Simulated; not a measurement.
# SrNbB2: from a guess to a relaxed structure, part 2 of 2

Aim: relax a trial structure of SrNbB2 and see where it ends.

DFT PBE, scalar-relativistic, plane waves, PAW. Earlier steps stand in the parts before.

**4. Spin check on a coarse mesh**

input.yaml

```yaml
crystal:
  lattice:
    - [4.5686186791, 0.0, 0.0]
    - [-2.2843093396, 3.9565398363, 0.0]
    - [0.0, 0.0, 4.4618658605]
  atoms:
    - { symbol: Sr, position: [0.6666666667, 0.3333333333, 0.0] }
    - { symbol: Nb, position: [0.0, 0.0, 0.5], spin: 1.0 }
    - { symbol: B, position: [0.0, 0.0, 0.0] }
    - { symbol: B, position: [0.3333333333, 0.6666666667, 0.0] }
basis:
  ecutwfc: 420
kpoints:
  mp_grid: { grid: [6, 6, 4] }
hamiltonian:
  xc: pbe
scf:
  occupations: { method: gaussian, width: 0.1 }
  lower_state_search: "off"
output:
  forces: true
  stress: true
  eigenvalues: true
  populations: true
magnetization:
  spin_polarized: true
```

Command:

```sh
> dft run input.yaml --threads 1 --pin off --max-ram 2560MiB --backend cpu --events-out ev --progress --plain --runs-dir out
```

Log, cut to the lines that bear on the results:

```text
[...]
SCF converged after 17 iterations
Magnetization: 1.5195 μB (15.2597 up, 13.7403 down)
Absolute magnetization: 1.7631 μB (∫|ρ↑−ρ↓|, with the PAW one-centre terms)
Spin contamination: 0.0551 ħ² per cell (⟨S²⟩ above its minimum at these occupations)
Per-site moments (μB) at R_I (Å): [(0.0231898751599579, 1.0880484549831468), (0.7412114635969416, 0.920259833728125), (-0.0010320454963562372, 0.920259833728125), (-0.07862671675566611, 1.0880484549831468)]
Free energy (F): -8401.560522 eV
[...]
E sigma→0 (E₀):  -8401.549663 eV
Entropy (-TS):   -0.021719 eV (-5.430 meV/atom)
Fermi energy:    8.528022 eV
[...]
--- Forces (eV/Å), atoms counted from 1 ---
  atom   1  Sr     0.00000000    -0.00000000     0.00000000
  atom   2  Nb    -0.00000000    -0.00000000     0.00000000
  atom   3  B     -0.00000000    -0.00000000     0.00000000
  atom   4  B      0.00000000    -0.00000000     0.00000000
[...]
--- Stress (GPa, compression-positive) ---
        1.311108      -0.000000       0.000000
       -0.000000       1.311108       0.000000
        0.000000       0.000000       0.211165
  P = ⅓ Tr σ = 0.9445 GPa (9.445 kbar)
--- Band table (eV; the first three rows and the last of 42) ---
  k-point 0 ↑: bands = ["-46.8670", "-25.5318", "-23.1107", "-23.1107", "-22.7854", "-7.7824", "-7.7824", "-7.6699", "0.0677", "4.7565", "6.0843", "6.0843", "7.2037", "8.1325", "8.3007", "8.3007", "8.3640", "8.3640", "11.6125"]
[...]
--- Löwdin populations: 4 sites ---
  site symbol       q [e]    m [muB]
     0     Sr      8.3790     0.0109
     1     Nb     12.7208     1.6092
     2      B      3.8066    -0.0139
     3      B      3.7647    -0.1311
  spilling = 0.011339 (of n_electrons = 29.000000)
```

Wall time 11 s (1 thread of Arm Neoverse V2, shared host); peak memory 0.37 GiB.

Per atom:

```tsv
atom	moment in the atom's sphere (μB)	Löwdin electrons
Sr1	0.02	8.38
Nb2	0.74	12.72
B3	0.00	3.81
B4	-0.08	3.76
```

The Löwdin counts miss 0.33 of the 29 electrons, which the atomic orbitals do not span, so they are no charges.

The same cell is solved with trial moments on Nb. The largest site moment that stays is 0.74 μB and the cell's total 1.52 μB. The workflow keeps spin only above 0.25 μB on a site, so spin is kept from here on.

**5. Relaxation on the finer mesh**

The end of the coarse run is made exact in the group found at a tolerance of 0.06 Å and reduced to its primitive cell.

input.yaml

```yaml
crystal:
  lattice:
    - [4.5686186791, 0.0, 0.0]
    - [-2.2843093396, 3.9565398363, 0.0]
    - [0.0, 0.0, 4.4618658605]
  atoms:
    - { symbol: Sr, position: [0.6666666667, 0.3333333333, 0.0] }
    - { symbol: Nb, position: [0.0, 0.0, 0.5], spin: 0.82 }
    - { symbol: B, position: [0.0, 0.0, 0.0] }
    - { symbol: B, position: [0.3333333333, 0.6666666667, 0.0] }
basis:
  ecutwfc: 420
kpoints:
  mp_grid: { grid: [12, 12, 10] }
hamiltonian:
  xc: pbe
scf:
  occupations: { method: gaussian, width: 0.1 }
output:
  forces: true
  stress: true
  eigenvalues: true
  populations: true
  write_density: true
  write_potential: true
  elf: true
  volumetric_format: npy
magnetization:
  spin_polarized: true
relax:
  adjacent_minimum: "off"
  f_tol: 0.01
  max_steps: 80
  cell: { stress_tol: 0.05 }
```

Command:

```sh
> dft run input.yaml --threads 1 --pin off --max-ram 2560MiB --backend cpu --events-out ev --progress --plain --runs-dir out
```

Log:

```text
Warning: RAYON_NUM_THREADS=1 ignored (pool sized by the plan → 1); use --threads N
[... 10 set-up lines as earlier in the session ...]
Crystal: 4 atoms, lattice volume = 80.652 Å³
Basis set: ecut = 420 eV, 1581 PW (Γ), exchange–correlation on 64×64×60 points (8 copies of the dense FFT grid, shifted against one another)
Bands: 19, of which v1, the nominal top of the filled ones, is band 15 counted from 1 (14 counted from 0)
[... 1 set-up line as earlier in the session ...]
Space group: P-6m2 (ITA 187), of the structure as read, at distance tolerance 4.3e-5 Å
Magnetic group: BNS 187.209 (UNI 1439), of the structure as read, at distance tolerance 4.3e-5 Å
k-points: 114 of 1440 (time reversal used)
[... 7 set-up lines as earlier in the session ...]
Initial density: superposition of atomic densities (chi_scale 0.1, normalization cell, long waves kept (reshape's long-wave potential 0.00 eV rms))
Starting moments: Σ|m| = 0.82 μB on 1 of 4 sites
[... 2 set-up lines as earlier in the session ...]
SCF iter   1: F=—  HF=-8402.708245 eV  |F-HF|=—  |Δ(HF+E_count)|=         —  Δρ=5.70e-2 (↑5.70e-2 ↓4.92e-2)  dr2=2.44e1  dr2_m=2.22e-2  M=0.882 μB ∫|m|=0.882 μB  β_m=0.30  ethr=3.10e-3  ⟨swp⟩=6.6  Hψ=27146  notcnv=0
Mixer restart at iter 1: flushing history
preconditioner: auto → Kerker (q_TF=auto, 2.301 Å⁻¹)  [metal: Δε(μ)=0.003 eV  Ē_g=4.540 eV  σ=0.100 eV  W_gap=0.02  n_scr=20 (ndim 8)  ℏωp=14.9 eV  f_vac=0.000  D(μ)=3.69/eV (n_scr^D=28)]
spin=Collinear: Kerker preconditioning applied to the charge; magnetization (m = ρ↑ − ρ↓) channel mixes plain (no charge-response kernel on spin).
SCF iter   2: F=—  HF=-8402.476670 eV  |F-HF|=—  |Δ(HF+E_count)|=   2.32e-1  Δρ=2.94e-2 (↑2.94e-2 ↓2.82e-2)  dr2=7.41e0  dr2_m=4.51e-3  M=0.826 μB ∫|m|=0.867 μB  β_m=0.46  ethr=3.10e-3  ⟨swp⟩=3.0  Hψ=10758  notcnv=0  defer=24
SCF iter   3: F=—  HF=-8401.298429 eV  |F-HF|=—  |Δ(HF+E_count)|=    1.18e0  Δρ=8.12e-3 (↑7.75e-3 ↓8.12e-3)  dr2=3.09e-1  dr2_m=1.12e-3  M=0.733 μB ∫|m|=0.826 μB  β_m=0.62  ethr=3.10e-3  ⟨swp⟩=3.3  Hψ=11324  notcnv=0  defer=19
SCF iter   4: F=—  HF=-8401.458242 eV  |F-HF|=—  |Δ(HF+E_count)|=   1.60e-1  Δρ=4.34e-3 (↑4.34e-3 ↓3.68e-3)  dr2=7.40e-2  dr2_m=4.75e-4  M=0.734 μB ∫|m|=0.824 μB  β_m=0.78  ethr=1.07e-3  ⟨swp⟩=2.7  Hψ=7670  notcnv=0  defer=2
SCF iter   5: F=—  HF=-8401.521931 eV  |F-HF|=—  |Δ(HF+E_count)|=         —  Δρ=3.77e-3 (↑3.77e-3 ↓3.51e-3)  dr2=6.95e-3  dr2_m=8.79e-3  M=0.970 μB ∫|m|=1.061 μB  β_m=0.78  ethr=2.55e-4  ⟨swp⟩=2.2  Hψ=8069  notcnv=0  defer=2
Mixer restart at iter 5: flushing history
SCF iter   6: F=—  HF=-8401.528358 eV  |F-HF|=—  |Δ(HF+E_count)|=   6.43e-3  Δρ=3.94e-3 (↑3.94e-3 ↓3.45e-3)  dr2=3.83e-3  dr2_m=9.79e-3  M=1.158 μB ∫|m|=1.269 μB  β_m=0.89  ethr=2.40e-5  ⟨swp⟩=2.4  Hψ=6506  notcnv=0  defer=2
SCF iter   7: F=—  HF=-8401.535246 eV  |F-HF|=—  |Δ(HF+E_count)|=   6.89e-3  Δρ=3.27e-3 (↑3.27e-3 ↓2.80e-3)  dr2=2.38e-3  dr2_m=6.60e-3  M=1.326 μB ∫|m|=1.465 μB  β_m=0.17  ethr=1.32e-5  ⟨swp⟩=2.4  Hψ=7746  notcnv=0  defer=2
SCF iter   8: F=—  HF=-8401.538506 eV  |F-HF|=—  |Δ(HF+E_count)|=   3.26e-3  Δρ=2.41e-3 (↑2.41e-3 ↓2.19e-3)  dr2=1.80e-3  dr2_m=3.58e-3  M=1.395 μB ∫|m|=1.557 μB  β_m=0.23  ethr=8.20e-6  ⟨swp⟩=2.0  Hψ=7180  notcnv=0  defer=2
SCF iter   9: F=—  HF=-8401.540709 eV  |F-HF|=—  |Δ(HF+E_count)|=   2.20e-3  Δρ=7.96e-4 (↑6.62e-4 ↓7.96e-4)  dr2=1.14e-3  dr2_m=1.48e-4  M=1.480 μB ∫|m|=1.684 μB  β_m=0.64  ethr=6.22e-6  ⟨swp⟩=2.2  Hψ=8079  notcnv=0  defer=4
SCF iter  10: F=—  HF=-8401.540937 eV  |F-HF|=—  |Δ(HF+E_count)|=   2.28e-4  Δρ=2.75e-4 (↑1.72e-4 ↓2.75e-4)  dr2=1.34e-4  dr2_m=2.39e-5  M=1.497 μB ∫|m|=1.718 μB  β_m=0.82  ethr=3.92e-6  ⟨swp⟩=2.1  Hψ=6838  notcnv=0  defer=6
SCF iter  11: F=—  HF=-8401.540961 eV  |F-HF|=—  |Δ(HF+E_count)|=   2.37e-5  Δρ=3.51e-4 (↑3.43e-4 ↓3.51e-4)  dr2=6.99e-6  dr2_m=8.77e-5  M=1.517 μB ∫|m|=1.753 μB  β_m=0.91  ethr=4.62e-7  ⟨swp⟩=2.6  Hψ=8157  notcnv=0  defer=8
SCF iter  12: F=—  HF=-8401.540985 eV  |F-HF|=—  |Δ(HF+E_count)|=   2.39e-5  Δρ=7.36e-5 (↑5.33e-5 ↓7.36e-5)  dr2=1.71e-6  dr2_m=2.83e-6  M=1.502 μB ∫|m|=1.733 μB  β_m=0.84  ethr=2.41e-8  ⟨swp⟩=3.0  Hψ=8619  notcnv=0  defer=7
SCF iter  13: F=—  HF=-8401.540985 eV  |F-HF|=—  |Δ(HF+E_count)|=   1.93e-7  Δρ=2.23e-5 (↑2.23e-5 ↓1.56e-5)  dr2=1.37e-7  dr2_m=2.48e-7  M=1.505 μB ∫|m|=1.737 μB  β_m=0.92  ethr=5.90e-9  ⟨swp⟩=2.1  Hψ=7822  notcnv=0  defer=7
SCF iter  14: F=—  HF=-8401.540986 eV  |F-HF|=—  |Δ(HF+E_count)|=   3.01e-7  Δρ=3.40e-6 (↑3.40e-6 ↓2.98e-6)  dr2=9.95e-9  dr2_m=6.31e-9  M=1.504 μB ∫|m|=1.736 μB  β_m=0.96  ethr=4.74e-10  ⟨swp⟩=2.5  Hψ=8030  notcnv=0  defer=7
SCF iter  15: F=-8401.540986 eV  HF=-8401.540986 eV  |F-HF|=4.27e-10  |Δ(HF+E_count)|=   3.43e-9  Δρ=7.41e-7 (↑6.30e-7 ↓7.41e-7)  dr2=7.34e-10  dr2_m=2.34e-10  M=1.504 μB ∫|m|=1.736 μB  ethr=3.43e-11  ⟨swp⟩=7.0  Hψ=27689  notcnv=0
SCF 1 converged in 15 iterations: F = -8401.540986 eV  dr2 = 7.34e-10
relax step   1: F+E_penalty+E_count = -8401.54098556 eV  Δ(F+E_penalty+E_count) = +0.000e0 eV  max|allowed force component| = 5.031e-17 eV/Å  Δτ_max = 0.0000 Å  P = +0.976 GPa  Ω = 80.652 Å³  (15 SCF iters, dr2 threshold 1.00e-7 eV, accepted)
[... 19 lines left out ...]
relax step   2: F+E_penalty+E_count = -8401.54758145 eV  Δ(F+E_penalty+E_count) = -6.596e-3 eV  max|allowed force component| = 9.252e-17 eV/Å  Δτ_max = 0.0000 Å  P = -0.491 GPa  Ω = 83.173 Å³  energy of the carried Pulay correction = -7.236e-4 eV  (9 SCF iters, dr2 threshold 4.00e-7 eV, accepted)
[... 15 lines left out ...]
relax step   3: F+E_penalty+E_count = -8401.54887956 eV  Δ(F+E_penalty+E_count) = -1.298e-3 eV  max|allowed force component| = 7.517e-17 eV/Å  Δτ_max = 0.0000 Å  P = -0.128 GPa  Ω = 82.665 Å³  energy of the carried Pulay correction = -5.798e-4 eV  (10 SCF iters, dr2 threshold 4.00e-7 eV, accepted)
[... 14 lines left out ...]
relax step   4: F+E_penalty+E_count = -8401.54918517 eV  Δ(F+E_penalty+E_count) = -3.056e-4 eV  max|allowed force component| = 1.180e-16 eV/Å  Δτ_max = 0.0000 Å  P = +0.003 GPa  Ω = 82.603 Å³  energy of the carried Pulay correction = -5.623e-4 eV  (9 SCF iters, dr2 threshold 4.00e-7 eV, accepted)
[... 12 lines left out ...]
relax step   5: F+E_penalty+E_count = -8401.54981401 eV  Δ(F+E_penalty+E_count) = -6.288e-4 eV  max|allowed force component| = 4.395e-17 eV/Å  Δτ_max = 0.0000 Å  P = +0.011 GPa  Ω = 82.603 Å³  stress off target by 1.99e-2 GPa  SCF on the basis re-selected at this cell (its energy is not comparable with the rows above)  (8 SCF iters)
basis re-selected at this cell: Δ(F+E_penalty+E_count) = -6.288e-4 eV, ΔP = +0.008 GPa vs the last step (what re-selecting the basis moved, of the pressure what is left beyond the Pulay correction that the steps carried, after the strain that the cell walked since its last selection, with what the two solves' SCF thresholds leave and, on support functions, any second-order correction that the steps lacked; it is no measure of the basis error at this ecutwfc). This SCF's stress stands 1.99e-2 GPa from its target on what of the cell is left free (relax.cell.stress_tol is 5.00e-2 GPa) and its largest allowed force component is 4.39e-17 eV/Å (relax.f_tol is 1.00e-2 eV/Å): within both
SCF converged after 8 iterations
Magnetization: 1.5612 μB (15.2806 up, 13.7194 down)
Absolute magnetization: 1.8129 μB (∫|ρ↑−ρ↓|, with the PAW one-centre terms)
Spin contamination: 0.0534 ħ² per cell (⟨S²⟩ above its minimum at these occupations)
Per-site moments (μB) at R_I (Å): [(0.027811185469549284, 1.1030885705287081), (0.7237876568180028, 0.9169916005427003), (0.010342609592536666, 0.9169916005427003), (-0.08297498032953526, 1.1030885705287083)]
Free energy (F): -8401.549814 eV
Harris-Foulkes:  -8401.549814 eV  (|F-HF|=3.64e-12)
Internal energy: -8401.530278 eV  (E = F + TS)
E sigma→0 (E₀):  -8401.540046 eV
Entropy (-TS):   -0.019536 eV (-4.884 meV/atom)
Fermi energy:    8.277752 eV
--- Per-component energies (eV) ---
  E_band       = -260.100243
  E_kinetic    = 718.410035
  E_local      = -1832.532988  (includes V_loc(G=0)·N_el)
  E_nonlocal   = 353.310240
  E_hartree    = 547.961277
  E_xc         = -405.769713
  E_vxc        = -441.554708  (∫ρ·V_xc dr)
  E_paw        = -5925.452496  (= ΣΔE_a)
  E_vpaw       = -153.655358  (= ΣTr[D̂ρ^β])
  E_aug_tail   = 0.000004  (compensation charges beyond the density's cutoff)
  E_ewald      = -1857.456635
  E_smearing   = -0.019536  (= −TS)
  E_closure    = 0.000000  (closes the sum)
  Σ components = -8401.549814   (vs F -8401.549814, Δ=0.00e0)
--- Forces (eV/Å), atoms counted from 1 ---
  atom   1  Sr    -0.00000000     0.00000000     0.00000000
  atom   2  Nb     0.00000000    -0.00000000     0.00000000
  atom   3  B     -0.00000000    -0.00000000     0.00000000
  atom   4  B      0.00000000     0.00000000     0.00000000
  max |Σ_I F_I| component: 2.78e-17 eV/Å
--- Stress (GPa, compression-positive) ---
        0.019940      -0.000000       0.000000
       -0.000000       0.019940       0.000000
        0.000000       0.000000      -0.008095
  P = ⅓ Tr σ = 0.0106 GPa (0.106 kbar)
--- Band table (eV; the first three rows and the last of 228) ---
  k-point 0 ↑: bands = ["-47.1365", "-25.8714", "-23.3944", "-23.3944", "-23.0264", "-8.0855", "-8.0855", "-8.0170", "-0.0692", "4.4414", "5.9518", "5.9518", "6.9300", "7.9930", "8.0004", "8.0004", "8.1257", "8.1257", "11.3382"]
  k-point 1 ↑: bands = ["-47.1365", "-25.8714", "-23.3943", "-23.3943", "-23.0263", "-8.0850", "-8.0850", "-8.0278", "0.0022", "4.5087", "5.8466", "5.8466", "6.6939", "7.8993", "7.8993", "8.0225", "8.3616", "8.3616", "10.9435"]
  k-point 2 ↑: bands = ["-47.1365", "-25.8713", "-23.3939", "-23.3939", "-23.0259", "-8.0836", "-8.0836", "-8.0559", "0.2034", "4.7022", "5.6184", "5.6184", "6.1616", "7.7855", "7.7855", "7.8769", "8.7861", "8.7861", "10.5966"]
  k-point 113 ↓: bands = ["-46.4254", "-25.8354", "-22.4610", "-22.4605", "-22.4566", "-8.2143", "-8.1934", "-8.0424", "2.8409", "3.1875", "5.0791", "5.2797", "6.7411", "7.9835", "9.0197", "9.0449", "9.8377", "10.0250", "10.5137"]
--- Relaxed structure (4 steps of the walk, 4 accepted, 1 SCFs on fresh bases) ---
  F+E_penalty+E_count = -8401.54981401 eV   max|allowed force component| = 4.395e-17 eV/Å   (the final SCF, on the basis selected at the relaxed cell)
  cell:  # Å, volume = 82.6031 Å³
    - [4.63177078643454, 2.926651013811349e-11, 0.0]
    - [-2.3158853932426156, 4.011231165544306, 0.0]
    - [0.0, 0.0, 4.446019881419153]
  atoms:
    - { symbol: Sr, position: [0.6666666666666667, 0.33333333333333337, 0.0] }
    - { symbol: Nb, position: [-5.985087836097325e-34, -9.634014831795266e-36, 0.5] }
    - { symbol: B, position: [-4.1786783208022465e-34, -2.1042716615522783e-34, 0.0] }
    - { symbol: B, position: [0.3333333333333333, 0.6666666666666667, 0.0] }
--- Löwdin populations: 4 sites ---
  site symbol       q [e]    m [muB]
     0     Sr      8.3841     0.0261
     1     Nb     12.7067     1.5967
     2      B      3.8160     0.0196
     3      B      3.7663    -0.1339
  spilling = 0.011274 (of n_electrons = 29.000000)
```

Wall time 4.1 min (1 thread of Arm Neoverse V2, shared host); peak memory 0.64 GiB.

Relaxation path:

| step | energy from step 1 (eV/cell) | largest force component (eV/Å) | pressure (GPa) | volume (Å³) |
| --- | --- | --- | --- | --- |
| 1 | 0.0000 | 0.0000 | 0.98 | 80.65 |
| 2 | -0.0066 | 0.0000 | -0.49 | 83.17 |
| 3 | -0.0079 | 0.0000 | -0.13 | 82.67 |
| 4 | -0.0082 | 0.0000 | 0.00 | 82.60 |
| 5 | -0.0088 | 0.0000 | 0.01 | 82.60 |

Step 1 is the start. Step 5 repeats the geometry before it on a plane-wave basis chosen anew for that cell, so its energy need not be comparable with the rows above.

|  | before | after | change |
| --- | --- | --- | --- |
| a (Å) | 4.569 | 4.632 | +1.4 % |
| b (Å) | 4.569 | 4.632 | +1.4 % |
| c (Å) | 4.462 | 4.446 | -0.4 % |
| volume (Å³/atom) | 20.16 | 20.65 | +2.4 % |
| shortest distance (Å) | 2.231 | 2.223 | -0.4 % |
| space group (0.01 Å) | P-6m2 | P-6m2 | same |

Forces and stress were held to the start's 12 operations: a distortion of lower symmetry was not tested.

Per atom:

```tsv
atom	moment in the atom's sphere (μB)	Löwdin electrons
Sr1	0.03	8.38
Nb2	0.72	12.71
B3	0.01	3.82
B4	-0.08	3.77
```

The Löwdin counts miss 0.33 of the 29 electrons, which the atomic orbitals do not span, so they are no charges.

Density in a lattice plane of the grid's cell (edges 4.63 and 4.63 Å, at 0.000 of the third edge), which holds Sr and B.

Values in e/Å³, 12 rows by 12 columns:
```
0.56 0.50 0.28 0.19 0.20 0.24 0.24 0.20 0.19 0.28 0.50 0.56
0.42 0.28 0.22 0.27 0.41 0.47 0.41 0.27 0.22 0.28 0.42 0.49
0.21 0.19 0.27 0.49 0.54 0.54 0.49 0.27 0.19 0.21 0.26 0.26
0.15 0.20 0.41 0.54 0.27 0.54 0.41 0.20 0.15 0.18 0.21 0.18
0.17 0.24 0.47 0.54 0.54 0.47 0.24 0.17 0.30 0.54 0.54 0.30
0.20 0.24 0.41 0.49 0.41 0.24 0.20 0.54 1.50 2.04 1.50 0.54
0.17 0.20 0.27 0.27 0.20 0.17 0.54 2.07 2.68 2.68 2.07 0.54
0.15 0.19 0.22 0.19 0.15 0.30 1.50 2.68 1.07 2.68 1.50 0.30
0.21 0.28 0.28 0.21 0.18 0.54 2.04 2.68 2.68 2.04 0.54 0.18
0.42 0.50 0.42 0.26 0.21 0.54 1.50 2.07 1.50 0.54 0.21 0.26
0.56 0.56 0.49 0.26 0.18 0.30 0.54 0.54 0.30 0.18 0.26 0.49
0.26 0.56 0.42 0.21 0.15 0.17 0.20 0.17 0.15 0.21 0.42 0.56
```
Columns run along the first of these edges and rows up along the second, over one cell in 12 and 12 even steps from the bottom left corner. Atoms in the plane (fractional): Sr at (0.67, 0.33), B at (1.00, 1.00), B at (0.33, 0.67).

ELF in the same plane.

Ten even steps from '0' (0.01) to '9' (0.85):
```
015776433222222234677410
357775556666665556787522
677666788888887656787655
766568998667998656677777
544689963136998644555555
234798610027986422222222
125887200048863211111111
125886212478631123444321
125887666886211468888741
125899999852126999999962
125789987421379988899962
124677764113799743599951
124566531126997200599831
245665421148994003899511
567776521169986469996112
778877521269999999852135
666677521258999997411367
322467521136787642124665
001467521112332211246741
001577521111111112577510
```
Columns run along the first of these edges and rows up along the second, over one cell in 24 and 20 even steps from the bottom left corner. Atoms in the plane (fractional): Sr at (0.67, 0.33), B at (1.00, 1.00), B at (0.33, 0.67).

Both are smooth fields of the valence electrons: close to the nuclei they are not physical.

Spin density (up less down) in a lattice plane of the grid's cell (edges 4.63 and 4.63 Å, at 0.000 of the third edge), which holds Sr and B.

Values in e/Å³, 12 rows by 12 columns:
```
-0.01 -0.01 -0.01  0.00  0.00  0.00  0.00  0.00  0.00 -0.01 -0.01 -0.01
-0.01 -0.01 -0.01 -0.01 -0.01 -0.01 -0.01 -0.01 -0.01 -0.01 -0.01 -0.01
 0.00  0.00 -0.01 -0.01 -0.01 -0.01 -0.01 -0.01  0.00  0.00  0.00  0.00
 0.00  0.00 -0.01 -0.01  0.00 -0.01 -0.01  0.00  0.00  0.00  0.00  0.00
 0.00  0.00 -0.01 -0.01 -0.01 -0.01  0.00  0.00  0.00  0.00  0.00  0.00
 0.00  0.00 -0.01 -0.01 -0.01  0.00  0.00  0.00  0.00  0.00  0.00  0.00
 0.00  0.00 -0.01 -0.01  0.00  0.00  0.00  0.00  0.00  0.00  0.00  0.00
 0.00  0.00 -0.01  0.00  0.00  0.00  0.00  0.00  0.00  0.00  0.00  0.00
 0.00 -0.01 -0.01  0.00  0.00  0.00  0.00  0.00  0.00  0.00  0.00  0.00
-0.01 -0.01 -0.01  0.00  0.00  0.00  0.00  0.00  0.00  0.00  0.00  0.00
-0.01 -0.01 -0.01  0.00  0.00  0.00  0.00  0.00  0.00  0.00  0.00 -0.01
 0.00 -0.01 -0.01  0.00  0.00  0.00  0.00  0.00  0.00  0.00 -0.01 -0.01
```
Columns run along the first of these edges and rows up along the second, over one cell in 12 and 12 even steps from the bottom left corner. Atoms in the plane (fractional): Sr at (0.67, 0.33), B at (1.00, 1.00), B at (0.33, 0.67).

The highest ELF values outside the cores: 0.87 beside B, off the lines to its neighbours, 0.8 Å from B; 0.81 in the shell around B, 0.8 Å from B; 0.46 between the atoms, 2.2 Å from Sr.

**6. Results**

This closing draws on all 2 parts. Changes of volume or cell count from the first structure of part 1.

| quantity | value |
| --- | --- |
| symmetry at the end (tolerance 0.05 Å) | space group P-6m2 (No. 187) |
| conventional cell | a = 4.632 Å, b = 4.632 Å, c = 4.446 Å, α = 90.00°, β = 90.00°, γ = 120.00° |
| volume | 20.65 Å³/atom |
| energy over the elements | +1.70 eV/atom |
| gap on the mesh | none (metal) |
| total moment | 1.56 μB/cell |

**Reading.** The space group P-6m2 (No. 187) is kept, and the volume per atom grows by 8.2 % from the first guess. The formation energy is positive, so the separate elements lie lower. No finished test with a distortion of lower symmetry is shown, so the end may be a saddle point. Other magnetic orders were not searched.
